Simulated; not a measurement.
# interstitial Al in Si: molecular dynamics, part 3 of 3

The plan is to see whether the interstitial stays in its void or moves on. The start is relaxed first. Runs: 180 steps of 3 fs under a Nosé-Hoover thermostat at 1200 K; 130 steps of 2 fs under a Nosé-Hoover thermostat at 1680 K. The host cell (diamond) has 16 atoms; the extra atom is the last.

DFT PBEsol, plane waves, PAW, scalar-relativistic, collinear spin. Earlier steps stand in the parts before.

## Step 11: Snapshots as a file

Positions (Å) and forces (eV/Å):

```xyz
17
Lattice="0.000 5.430 5.430 5.430 0.000 5.430 5.430 5.430 0.000" Properties=species:S:1:pos:R:3:forces:R:3 pbc="T T T" time_fs=44.0 T=1355 dE=0.6790
Si   -0.594   -0.047    0.528    0.080   -0.437   -1.243
Si    1.222    1.673    0.578    0.569   -0.490   -0.053
Si    3.061    3.778    1.149   -1.644    1.102    0.701
Si    4.915    6.318    2.709   -1.221   -1.482    0.578
Si    2.273   -0.571    2.294    0.122    0.603    0.373
Si    3.840    0.603    3.744   -0.638    0.009    0.932
Si    5.695    1.455    2.655    0.556    0.436    0.191
Si    6.858    3.155    3.881   -0.459    0.663   -0.385
Si    0.136    2.939    2.172   -0.222    1.643   -0.450
Si    0.823    3.770    4.208    0.969    0.290    0.880
Si    2.522    5.300    3.332    0.332   -0.023   -0.427
Si    3.216    7.232    4.717   -1.604   -0.759   -1.260
Si    2.630    2.127    5.349    0.773    0.927   -1.301
Si    3.891    4.055    6.184   -0.867   -1.380    0.887
Si    5.219    4.977    4.624    1.554    0.261   -0.240
Si    7.002    5.837    6.382   -0.180   -1.482   -0.218
Al    5.018    7.913    5.871    1.879    0.121    1.035
17
Lattice="0.000 5.430 5.430 5.430 0.000 5.430 5.430 5.430 0.000" Properties=species:S:1:pos:R:3:forces:R:3 pbc="T T T" time_fs=86.0 T=1213 dE=1.0191
Si   -0.373   -0.076    0.415   -0.132    0.023    0.048
Si    1.100    2.198    0.867    0.440   -0.224    0.054
Si    3.200    3.886    1.431    0.304   -1.419   -1.430
Si    4.662    6.173    2.864    2.413    1.577   -0.623
Si    2.008   -0.397    2.230    0.351   -0.236   -0.205
Si    3.814    0.531    3.551    0.784   -0.678   -0.130
Si    5.876    1.293    2.546    0.030   -0.444   -0.083
Si    6.559    3.235    3.720    1.010   -0.372   -0.220
Si   -0.225    3.260    2.555    0.569   -0.932    0.625
Si    1.358    3.865    4.452   -0.602    0.259   -0.511
Si    2.705    5.299    3.124   -2.810    0.190    1.281
Si    2.807    7.177    4.732    0.562    0.766    0.473
Si    2.784    2.045    4.911   -0.494   -0.245    1.151
Si    3.637    3.730    6.306    0.190    0.962   -0.652
Si    5.386    4.896    4.790   -2.106   -0.357    0.047
Si    7.143    5.512    6.083    0.628    1.563    0.271
Al    5.296    7.890    5.794   -1.139   -0.432   -0.095
17
Lattice="0.000 5.430 5.430 5.430 0.000 5.430 5.430 5.430 0.000" Properties=species:S:1:pos:R:3:forces:R:3 pbc="T T T" time_fs=130.0 T=962 dE=1.6281
Si   -0.108   -0.023    0.166   -0.316    0.403    1.053
Si    1.074    2.546    1.246   -0.815   -0.533    0.033
Si    3.159    3.569    1.344    0.461    1.389    0.306
Si    5.054    6.364    2.896   -0.224   -0.737   -0.293
Si    1.858   -0.241    2.124    0.332    0.031   -0.242
Si    4.042    0.131    3.432   -0.834    0.269    0.419
Si    5.968    1.125    2.585   -1.508    1.664   -1.444
Si    6.587    3.330    3.457    0.011   -0.176    0.662
Si   -0.460    3.358    3.140    0.175   -0.248   -0.550
Si    1.548    3.925    4.714   -0.634   -0.380   -0.138
Si    2.339    5.511    3.204    2.567   -0.548    0.205
Si    2.707    7.444    4.882   -0.817   -0.159   -0.927
Si    2.847    1.908    4.743    0.643    0.671   -0.451
Si    3.504    3.685    6.290   -0.003   -0.238    0.672
Si    5.089    4.691    4.922    1.623    0.466   -0.719
Si    7.391    5.519    5.725   -1.129   -1.534    0.968
Al    5.133    7.664    5.493    0.468   -0.338    0.446
17
Lattice="0.000 5.430 5.430 5.430 0.000 5.430 5.430 5.430 0.000" Properties=species:S:1:pos:R:3:forces:R:3 pbc="T T T" time_fs=174.0 T=778 dE=2.1526
Si   -0.068    0.233    0.460   -0.129   -0.189   -0.741
Si    0.857    2.705    1.523    0.649    0.251   -0.985
Si    3.314    3.681    1.276   -0.155   -0.390    0.212
Si    5.364    6.247    2.745   -0.875   -0.150    0.796
Si    1.976   -0.148    1.892    0.742   -0.404    0.202
Si    3.932    0.045    3.493    0.542    0.304   -0.391
Si    5.697    1.450    2.143    1.044   -0.588    2.144
Si    6.623    3.435    3.337   -0.308   -0.340   -0.909
Si   -0.562    3.177    3.432   -0.549    0.937   -0.692
Si    1.412    3.906    4.797    0.361    0.337   -0.436
Si    2.723    5.690    3.375   -0.436   -0.491   -0.098
Si    2.401    7.605    4.817    0.534   -0.335    0.901
Si    3.086    1.944    4.618   -1.004    0.107    1.083
Si    3.478    3.531    6.483    0.822   -0.357   -0.505
Si    5.221    4.597    4.799   -0.992   -0.234    0.492
Si    7.278    5.200    5.753    0.263    1.387    0.164
Al    4.994    7.190    5.416   -0.509    0.155   -1.236
17
Lattice="0.000 5.430 5.430 5.430 0.000 5.430 5.430 5.430 0.000" Properties=species:S:1:pos:R:3:forces:R:3 pbc="T T T" time_fs=216.0 T=1085 dE=1.7499
Si   -0.064    0.464    0.444    0.573   -0.019    0.003
Si    0.858    2.905    1.378    0.161   -0.128    0.416
Si    3.373    3.730    1.365   -0.721    0.572   -0.174
Si    5.302    6.043    2.917    0.143    0.012   -1.468
Si    2.379   -0.285    1.689   -0.335   -0.509   -0.522
Si    4.028    0.379    3.398   -0.314   -0.120    0.679
Si    5.812    1.359    2.287    0.920   -0.192   -0.929
Si    6.523    3.499    3.005    0.160   -0.078    1.123
Si   -0.773    3.281    3.315    0.400    0.471    0.913
Si    1.412    4.020    4.596    0.087    0.013    0.194
Si    2.856    5.657    3.495   -0.505   -0.247   -0.111
Si    2.260    7.586    5.025    0.050    0.072   -1.071
Si    2.785    1.930    4.989    0.285    0.522   -1.152
Si    3.893    3.247    6.541   -0.880    0.138    0.096
Si    5.004    4.341    4.805    1.258   -0.041   -0.503
Si    7.284    5.542    5.935   -1.224   -1.310    1.281
Al    4.787    6.775    5.164   -0.059    0.847    1.224
17
Lattice="0.000 5.430 5.430 5.430 0.000 5.430 5.430 5.430 0.000" Properties=species:S:1:pos:R:3:forces:R:3 pbc="T T T" time_fs=260.0 T=1482 dE=1.3091
Si    0.274    0.650    0.212   -0.023   -0.086    0.037
Si    0.972    3.056    1.404   -0.607   -0.967    0.551
Si    3.159    3.953    1.459    1.421   -0.445    0.123
Si    5.221    5.919    2.680   -0.026    0.030   -0.203
Si    2.624   -0.620    1.274   -0.432    0.543    0.454
Si    4.066    0.622    3.532   -0.257    0.232    0.361
Si    6.076    1.345    2.506   -0.241   -0.978   -0.312
Si    6.694    3.469    3.047    0.204    1.744   -1.073
Si   -0.859    3.722    3.566   -0.216   -0.823   -0.444
Si    1.340    4.063    4.565    0.187    0.455    0.168
Si    2.876    5.561    3.443   -0.202   -0.139   -0.127
Si    2.136    7.617    4.717    0.440   -0.368    0.721
Si    2.452    2.076    5.015    0.324   -1.662    0.010
Si    4.020    2.884    6.581    0.297   -0.323    0.623
Si    5.239    4.150    4.790   -0.492    0.669    0.094
Si    6.916    5.303    6.182   -0.451    2.066   -0.817
Al    4.502    6.699    5.383    0.072    0.051   -0.166
```

Reading of run 2. Against a set 1680 K the second half averages 1030 K with a spread of 188 K (in equilibrium 17 atoms would scatter by about 343 K, over a far longer run); 104 meV/atom has gone into potential energy, and a thermostat that acts over some 200 fs has not made it up in 260 fs. The conserved energy strays from its start by at most 0.29 meV/atom, 0.2 % of the mean kinetic energy, so a step of 2 fs is short enough over this time. By the end 3 of 17 atoms (2 Si, 1 Al) stand more than 1.66 Å from where they began, which a hop or a large turn of a group can both give. The interstitial Al17 strays up to 1.79 Å from where this run began and ends 1.77 Å from it (the host's drift taken out).

## Step 12: Summary of results

This closing draws on all 3 parts.

```
                                     quantity                                     value
                      relaxation of the start                   7 moves, 2.038 eV lower
                                run 1: length                         180 steps of 3 fs
      run 1: temperature, first and last step                            1200 and 958 K
              run 1: temperature, second half           mean 1144 K, from 561 to 1735 K
         run 1: potential energy, second half  +215 meV/atom from this run's first step
run 1: largest change of the conserved energy                             4.62 meV/atom
 run 1: mean square displacement, second half                       Al 1.7, Si 0.876 Å²
                                run 2: length                         130 steps of 2 fs
      run 2: temperature, first and last step                           1680 and 1482 K
              run 2: temperature, second half           mean 1030 K, from 744 to 1528 K
         run 2: potential energy, second half  +104 meV/atom from this run's first step
run 2: largest change of the conserved energy                             0.29 meV/atom
 run 2: mean square displacement, second half                         Al 1.9, Si 1.2 Å²
```

Mean temperatures of the second halves: 1144 K, 1030 K. In the last run: the interstitial Al17 strays up to 1.79 Å from where this run began and ends 1.77 Å from it (the host's drift taken out). Averages from a run of 260 fs with 17 atoms are rough.

Wall-clock times with 17 atoms in the input: PBEsol relaxation, 2.1 min; PBEsol dynamics run (2 runs), 19 to 26 min each. They ran on one thread of Arm Neoverse V1. Launch command: `dft run input.yaml --threads 1 --pin off --max-ram 3072MiB --backend cpu --events-out ev --progress --plain --runs-dir out`. This isn't a like-for-like benchmark. The machines were shared with other jobs. The program was a development build.
